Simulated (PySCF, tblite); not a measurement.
# C₄H₁₃BP₂: geometry, infrared bands and NMR shifts

What infrared bands and NMR shifts should C₄H₁₃BP₂ (`[BH3-][PH+]1CCPCC1`) show?

Programs: tblite 0.8.0 and PySCF 2.14.0, with density-fitted response routines of our own. Each step states its level of theory. These are calculated values for one molecule in the gas phase, unless marked as measured. Atoms are numbered from 0 throughout.

### Step 1. The starting structure

20 atoms, charge 0, multiplicity 1; geometry from: force field or distance geometry start.

Bonds of the start (Å): B0–P1 1.90, P1–C2 1.78, C2–C3 1.49, C3–P4 1.88, P4–C5 1.84, C5–C6 1.48, C6–P1 1.77, B0–H7 1.20, B0–H8 1.20, B0–H9 1.19, P1–H10 1.42, C2–H11 1.12, C2–H12 1.13, C3–H13 1.10, C3–H14 1.13, P4–H15 1.44, C5–H16 1.12, C5–H17 1.11, C6–H18 1.13, C6–H19 1.12.

### Step 2. Optimising the geometry with GFN2-xTB

What the job is given:

```
{"job": {"kind": "relax", "xc": "GFN2-xTB", "basis": "xTB"}, "charge": 0, "multiplicity": 1}
B     -2.535200     0.150700    -0.156600
P     -0.785300    -0.054500    -0.862200
C      0.153900     1.454100    -0.770300
C      1.280000     1.486500     0.198400
P      2.213900    -0.104200    -0.148500
C      1.166300    -1.396600     0.641400
C     -0.092400    -1.509600    -0.136900
H     -3.261300     0.599700    -1.003400
H     -2.976900    -0.940600     0.092000
H     -2.558800     0.830500     0.815700
H     -1.003400    -0.331000    -2.238900
H      0.630300     1.610100    -1.770500
H     -0.520100     2.356000    -0.638800
H      1.933200     2.359800     0.092000
H      0.848700     1.393200     1.236200
H      3.571800    -0.062700     0.318200
H      1.661100    -2.396800     0.619900
H      1.008300    -1.156300     1.716400
H     -0.850800    -2.019400     0.522800
H      0.111500    -2.258100    -0.939600
```

Command:

```bash
OMP_NUM_THREADS=1 python probes_run.py task.json out
```

The driver reads the jobs from task.json and runs them one after another.

What it wrote:

```text
step      E/eV     max force
  0    -582.29136    3.664
  1    -582.87217    1.944
  2    -583.11271    1.062
  3    -583.25886    0.864
  4    -583.34825    0.691
  5    -583.42738    0.694
  6    -583.49001    0.631
  7    -583.54101    0.505
  8    -583.58754    0.461
  9    -583.62651    0.505
 10    -583.65827    0.533
 11    -583.67941    0.410
 12    -583.69073    0.265
 13    -583.69788    0.179
 14    -583.70509    0.211
 15    -583.71323    0.315
 16    -583.72051    0.277
 17    -583.72565    0.130
 18    -583.72907    0.114
 19    -583.73155    0.142
 20    -583.73359    0.163
 21    -583.73554    0.116
 22    -583.73763    0.110
 23    -583.73974    0.104
 24    -583.74157    0.116
 25    -583.74326    0.102
 26    -583.74531    0.111
 27    -583.74806    0.134
 28    -583.75116    0.119
 29    -583.75389    0.113
 30    -583.75616    0.112
 31    -583.75868    0.143
 32    -583.76206    0.154
 33    -583.76563    0.135
 34    -583.76851    0.112
 35    -583.77100    0.119
 36    -583.77354    0.124
 37    -583.77620    0.151
 38    -583.77869    0.140
 39    -583.78071    0.121
 40    -583.78249    0.124
 41    -583.78425    0.107
 42    -583.78604    0.104
 43    -583.78778    0.089
 44    -583.78885    0.155
 45    -583.79129    0.128
 46    -583.79366    0.100
 47    -583.79693    0.110
 48    -583.79893    0.118
 49    -583.80190    0.111
 50    -583.80446    0.107
 51    -583.80702    0.110
 52    -583.80925    0.121
 53    -583.81125    0.095
 54    -583.81281    0.109
 55    -583.81466    0.116
 56    -583.81664    0.114
 57    -583.81875    0.109
 58    -583.82035    0.111
 59    -583.82301    0.120
 60    -583.82657    0.173
 61    -583.83234    0.249
 62    -583.84000    0.280
 63    -583.84841    0.254
 64    -583.85666    0.215
 65    -583.86545    0.207
 66    -583.87384    0.203
 67    -583.87890    0.304
 68    -583.88645    0.266
 69    -583.89476    0.200
 70    -583.90359    0.154
 71    -583.91063    0.216
 72    -583.91880    0.286
 73    -583.92874    0.278
 74    -583.94371    0.265
 75    -583.95210    0.180
 76    -583.95935    0.176
 77    -583.96518    0.169
 78    -583.97151    0.150
 79    -583.97585    0.134
 80    -583.97923    0.114
 81    -583.98159    0.107
 82    -583.98362    0.091
 83    -583.98508    0.096
 84    -583.98617    0.089
 85    -583.98728    0.089
 86    -583.98869    0.123
 87    -583.99034    0.117
 88    -583.99189    0.083
 89    -583.99318    0.086
 90    -583.99454    0.095
 91    -583.99636    0.130
 92    -583.99888    0.138
 93    -584.00152    0.084
 94    -584.00376    0.093
 95    -584.00579    0.090
 96    -584.00796    0.100
 97    -584.00999    0.101
 98    -584.01158    0.087
 99    -584.01282    0.091
100    -584.01398    0.093
101    -584.01505    0.074
102    -584.01577    0.046
103    -584.01612    0.040
104    -584.01630    0.032
105    -584.01646    0.031
106    -584.01665    0.028
107    -584.01682    0.037
108    -584.01701    0.038
109    -584.01723    0.034
110    -584.01747    0.033
111    -584.01768    0.031
112    -584.01784    0.028
113    -584.01800    0.034
114    -584.01824    0.036
115    -584.01860    0.054
116    -584.01905    0.058
117    -584.01941    0.039
118    -584.01959    0.026
119    -584.01968    0.023
120    -584.01977    0.022
121    -584.01988    0.026
122    -584.01999    0.022
123    -584.02005    0.013
124    -584.02009    0.012
125    -584.02012    0.011
126    -584.02015    0.013
127    -584.02018    0.012
128    -584.02020    0.011
129    -584.02022    0.011
130    -584.02025    0.012
131    -584.02027    0.010
132    -584.02028    0.006
```

Step by step: (not every step is listed)

```csv
step,energy from step 0 (eV),largest force (eV/Å)
0,0.0000,3.6642
1,-0.5808,1.9444
2,-0.8213,1.0617
3,-0.9675,0.8637
4,-1.0569,0.6908
5,-1.1360,0.6937
6,-1.1986,0.6308
7,-1.2496,0.5052
8,-1.2962,0.4607
19,-1.4402,0.1418
30,-1.4648,0.1116
41,-1.4929,0.1075
52,-1.5179,0.1209
63,-1.5570,0.2545
74,-1.6523,0.2648
85,-1.6959,0.0888
96,-1.7166,0.0997
107,-1.7255,0.0371
118,-1.7282,0.0262
127,-1.7288,0.0116
128,-1.7288,0.0108
129,-1.7289,0.0111
130,-1.7289,0.0117
131,-1.7289,0.0103
132,-1.7289,0.0062
```

Close pairs (by a distance rule), those that changed most:

```csv
bond,before (Å),after (Å),change (Å)
P1–C6,1.767,1.845,+0.077
P1–C2,1.779,1.845,+0.066
C5–C6,1.484,1.527,+0.043
C2–C3,1.486,1.527,+0.041
C2–H12,1.134,1.095,-0.039
P4–H15,1.436,1.402,-0.035
C3–H14,1.128,1.094,-0.034
C6–H18,1.127,1.095,-0.033
```

The final coordinates are the input of the step that follows.

### Step 3. Vibrational analysis with GFN2-xTB

What the job is given:

```
{"job": {"kind": "ir", "xc": "GFN2-xTB", "basis": "xTB"}, "charge": 0, "multiplicity": 1}
B     -2.334841     0.255157     0.398695
P     -0.976421    -0.106961    -0.893818
C      0.275013     1.212217    -1.206552
C      1.147970     1.395110     0.033086
P      2.294946    -0.063466     0.231084
C      0.980796    -1.328962     0.622485
C      0.103226    -1.574110    -0.602849
H     -2.893411     1.228302    -0.003390
H     -3.019063    -0.720664     0.412230
H     -1.755868     0.438148     1.427573
H     -1.365815    -0.367458    -2.209938
H      0.889505     0.952466    -2.074111
H     -0.269683     2.135218    -1.429171
H      1.764357     2.293763    -0.066409
H      0.518347     1.503386     0.921198
H      2.614664     0.204749     1.569391
H      1.486268    -2.253358     0.917766
H      0.366476    -0.987111     1.460770
H     -0.552128    -2.434731    -0.436019
H      0.720514    -1.771017    -1.484753
```

What it wrote:

```text
mode    cm-1     km/mol
  1     102.7     10.28
  2     126.0      7.43
  3     152.6      0.04
  4     183.6      0.02
  5     204.8      0.79
  6     264.7      1.56
  7     288.4      0.14
  8     291.9      0.29
  9     395.8      2.36
 10     538.4      1.82
 11     658.7      8.86
 12     670.2      8.31
 13     687.7     12.71
 14     688.6     15.25
 15     716.4     63.08
 16     722.8      8.81
 17     768.7      3.47
 18     810.0     18.66
 19     823.3      2.10
 20     852.1     48.92
 21     860.2      0.04
 22     860.5     30.21
 23     882.1     86.90
 24     937.5     40.11
 25    1044.3      4.41
 26    1052.0      0.07
 27    1054.1     21.82
 28    1075.8    118.00
 29    1094.8     63.57
 30    1129.1      0.35
 31    1145.2      1.48
 32    1205.6     34.08
 33    1206.1     32.14
 34    1244.1      2.62
 35    1247.4      0.78
 36    1249.7      2.61
 37    1256.7      1.04
 38    1417.1      0.07
 39    1425.3      7.85
 40    1433.6      1.13
 41    1440.7      2.65
 42    2250.4     79.82
 43    2259.1    396.17
 44    2401.7    169.14
 45    2433.9    172.03
 46    2440.8    138.25
 47    2926.8     11.06
 48    2931.3     21.04
 49    2932.8      2.78
 50    2936.5     15.94
 51    2937.2      8.61
 52    2939.9     24.17
 53    2947.2     15.51
 54    2948.6     22.28
```

Which atoms move in the most intense modes:

```csv
cm⁻¹,km/mol,atoms
882,86.9,"H10 43 %, H15 25 %"
1076,118.0,"H19 16 %, H11 16 %, H14 14 %, H17 14 %"
1095,63.6,"H9 22 %, H7 21 %, H8 21 %, B0 13 %"
2250,79.8,H15 91 %
2259,396.2,H10 91 %
2402,169.1,H9 88 %
2434,172.0,"H7 46 %, H8 44 %"
2441,138.2,"H8 47 %, H7 45 %"
```

### Step 4. Shielding tensors: PBE0/pcSseg-1

Same as in step 3 but for these lines:

```diff
@@ -1,2 +1,2 @@
-{"job": {"kind": "ir", "xc": "GFN2-xTB", "basis": "xTB"}, "charge": 0, "multiplicity": 1}
+{"job": {"kind": "nmr", "xc": "PBE0", "basis": "pcSseg-1"}, "charge": 0, "multiplicity": 1}
 B     -2.334841     0.255157     0.398695
```

Level: GIAO PBE0/pcSseg-1 NMR shielding, non-relativistic, gas phase.

What it wrote:

```text
coarse grid: 16744 points
cycle   1  E = -867.1362438837  dE =  6.557e-01  |g| = 4.711e-01  |ddm| = 3.920e+00
cycle   2  E = -867.1350144875  dE =  1.229e-03  |g| = 4.824e-01  |ddm| = 1.133e+00
cycle   3  E = -867.2045643646  dE = -6.955e-02  |g| = 6.035e-02  |ddm| = 5.894e-01
cycle   4  E = -867.2053896268  dE = -8.253e-04  |g| = 2.480e-02  |ddm| = 1.042e-01
cycle   5  E = -867.2055582371  dE = -1.686e-04  |g| = 5.154e-03  |ddm| = 3.249e-02
cycle   6  E = -867.2055651802  dE = -6.943e-06  |g| = 1.526e-03  |ddm| = 8.159e-03
final grid: 149728 points
cycle   7  E = -867.2503418062  dE = -7.022e-05  |g| = 8.964e-03  |ddm| = 5.614e-02
cycle   8  E = -867.2503349329  dE =  6.873e-06  |g| = 1.047e-02  |ddm| = 1.733e-02
cycle   9  E = -867.2503630488  dE = -2.812e-05  |g| = 1.133e-03  |ddm| = 1.009e-02
cycle  10  E = -867.2503634020  dE = -3.532e-07  |g| = 2.493e-04  |ddm| = 1.862e-03
cycle  11  E = -867.2503634183  dE = -1.634e-08  |g| = 7.322e-05  |ddm| = 3.846e-04
cycle  12  E = -867.2503634199  dE = -1.514e-09  |g| = 1.979e-05  |ddm| = 1.255e-04
cycle  13  E = -867.2503634200  dE = -9.868e-11  |g| = 4.028e-06  |ddm| = 2.361e-05
converged SCF energy = -867.2503634200

GIAO shielding tensors (ppm)
atom      isotropic    diamagn.    paramagn.     s11        s22        s33       span
  0 B      154.584     188.982     -34.398    143.741    159.227    160.783     17.042
  1 P      363.876     967.114    -603.238    326.724    329.763    435.143    108.419
  2 C      163.415     255.359     -91.944    155.241    163.865    171.139     15.898
  3 C      169.639     252.380     -82.742    162.320    172.187    174.409     12.089
  4 P      423.239     965.351    -542.112    402.161    418.871    448.685     46.524
  5 C      169.642     252.353     -82.711    162.328    172.173    174.423     12.095
  6 C      163.473     255.321     -91.848    155.254    163.964    171.200     15.946
  7 H       31.138      28.862       2.276     27.218     29.278     36.918      9.699
  8 H       31.134      28.854       2.280     27.219     29.262     36.921      9.702
  9 H       30.568      29.399       1.168     26.723     30.905     34.075      7.352
 10 H       27.056      30.506      -3.450     23.497     23.825     33.846     10.349
 11 H       29.781      31.587      -1.806     26.203     27.544     35.595      9.392
 12 H       29.590      31.094      -1.505     24.687     27.090     36.992     12.304
 13 H       29.986      29.912       0.074     24.285     27.413     38.261     13.977
 14 H       29.026      31.899      -2.873     25.137     28.058     33.883      8.746
 15 H       27.972      29.444      -1.473     24.027     25.062     34.825     10.798
 16 H       29.988      29.967       0.021     24.283     27.423     38.258     13.975
 17 H       29.019      31.930      -2.911     25.126     28.049     33.882      8.756
 18 H       29.594      31.159      -1.565     24.693     27.094     36.994     12.301
 19 H       29.782      31.599      -1.818     26.195     27.540     35.609      9.414
```

Run time: 2 min. Hardware: 1 thread, shared host.

The references, computed at this level on geometries of the same kind, shield at (ppm): 1H TMS 31.72, 13C TMS 186.9, 31P H3PO4 318.4, 11B BF3·OEt2 100.1. Their shielding less the atom's gives the shift. The references are single molecules in the gas phase. Atoms listed in one row are averaged.

```csv
atoms,environment,σ (ppm),δ (ppm),δ scaled to CDCl3
"C2, C6",sp3 CH2 bonded to P,163.4,23.5,21.0
"C3, C5",sp3 CH2 bonded to P,169.6,17.3,15.0
H10,"hydrogen on a phosphorus bonded to 2 C, B, in a 6-membered ring",27.06,4.66,–
H15,"hydrogen on a phosphorus bonded to 2 C, in a 6-membered ring",27.97,3.75,–
"H14, H17",hydrogen on an sp3 CH2 bonded to P,29.02,2.69,2.65
"H12, H18",hydrogen on an sp3 CH2 bonded to P,29.59,2.13,2.11
"H11, H19",hydrogen on an sp3 CH2 bonded to P,29.78,1.94,1.93
"H13, H16",hydrogen on an sp3 CH2 bonded to P,29.99,1.73,1.74
"H7, H8, H9",hydrogen on a boron bonded to P,30.95,0.77,–
B0,"boron bonded to P, 3 H",154.6,-54.5,–
P1,"phosphorus bonded to 2 C, B, H, in a 6-membered ring",363.9,-45.5,–
P4,"phosphorus bonded to 2 C, H, in a 6-membered ring",423.2,-104.9,–
```

The scaled column applies a straight-line fit of computed shieldings to shifts measured in CDCl3 (root-mean-square error 0.16 ppm for H, 1.9 ppm for C).

The run also stored atomic charges by several schemes (e):

```csv
atoms,Mulliken,IAO,Hirshfeld,ESP fit
B0,-0.19,-0.68,-0.16,-0.47
P1,0.29,0.90,0.35,0.65
"C2, C6",-0.42,-0.45,-0.10,-0.44
"C3, C5",-0.46,-0.43,-0.11,0.08
P4,0.24,0.32,0.11,-0.35
```

Mayer bond orders: B0–P1 0.84, P1–C2 0.95, C2–C3 1.02, C3–P4 0.96, P4–C5 0.96, C5–C6 1.02, C6–P1 0.95.

Ring of atoms P1, C2, C3, P4, C5, C6: NICS(0) -3.3, NICS(1) -2.5, NICS(1)zz 4.2 ppm.

Orbitals, density, ELF and potential are computed afterwards from the orbital file.

Frontier orbitals at PBE0/pcSseg-1, with the share of their density that lies nearest to each atom:

```csv
orbital,energy (eV),lies on
HOMO,-7.28,P4 63 %; H15 8 %
LUMO,0.28,"P4 12 %; H10, H15 about 11 % each; P1 9 %"
```

ELF in a plane through or near 5 of the atoms.

Ten even steps from '0' (0.00) to '9' (1.00):
```
0000000000000000000000000000
0000000000000000000000000000
0000000000000000000000000000
0000000001000178820000000000
0000000035200499980000000000
0000000035312799980000000000
0000000013356589820000000000
0001355422377127521000100000
0014899876324698534300000000
0026999745300361634510000000
0026999734300361744510000000
0014899976324698424300000000
0000354422377217521000100000
0000000013356589820000000000
0000000035212799970000000000
0000000035200599980000000000
0000000001000179820000000000
0000000000000000000000000000
0000000000000000000000000000
0000000000000000000000000000
```
The map spans 11.0 Å across and 9.9 Å up, centred on the molecule. Atoms in the plane (x, y in Å): P1 (1.1, 0.0), C2 (-0.1, -1.4), C6 (-0.1, 1.4), H12 (0.5, -2.3), H18 (0.5, 2.3).

log10 of the density (e/Å³) in the same plane.

Ten even steps from '0' (-4.0) to '9' (1.2):
```
0000000000000000000000000000
0000000000000000000000000000
0000000011111222210000000000
0000001233333444432100000000
0000012344444566543211000000
0000123345566777754322210000
0011233455667787654333221000
0123345556677887665444322100
0133456666666777776544332100
0234567777655678997654332100
1234567777655678987654332100
0133456666666777776554332100
0123345556677987655444322100
0011233455667787654333221000
0000123345566777754222210000
0000012344444566543211000000
0000001233333444432100000000
0000000011111222210000000000
0000000000000000000000000000
0000000000000000000000000000
```
The map spans 11.0 Å across and 9.9 Å up, centred on the molecule. Atoms in the plane (x, y in Å): P1 (1.1, 0.0), C2 (-0.1, -1.4), C6 (-0.1, 1.4), H12 (0.5, -2.3), H18 (0.5, 2.3).

On the surface of density 0.002 e/bohr³ the electrostatic potential runs from -1.38 to 1.16 V.

### Step 5. Outcome

| quantity | value |
| --- | --- |
| strongest single infrared mode (GFN2-xTB) | 2259 cm⁻¹, 396 km/mol |
| zero-point energy (GFN2-xTB) | 99.3 kcal/mol |
| 13C shifts against TMS (PBE0/pcSseg-1) | 23.5, 17.3 ppm |
| 1H shifts against TMS (PBE0/pcSseg-1) | 4.66, 3.75, 2.69, 2.13, 1.94, 1.73, 0.77 ppm |
| 11B shifts against BF3·OEt2 (PBE0/pcSseg-1) | -54.5 ppm |
| 31P shifts against H3PO4 (PBE0/pcSseg-1) | -45.5, -104.9 ppm |
| surface potential, least and greatest | -1.38 V and 1.16 V |

In words: Relaxing lowered the energy by 1.729 eV in 132 steps; the bonded pair that moved most is P1–C6, from 1.767 to 1.845 Å. No mode is imaginary among the 54: a minimum at this level. The strongest single mode, at 2259 cm⁻¹, moves mainly H10. Unscaled tight-binding wavenumbers are off by several per cent, some by more. Its intensities can rank the bands wrongly. At PBE0/pcSseg-1: The largest span, 108 ppm, is at P1, where the paramagnetic term is -603 ppm.
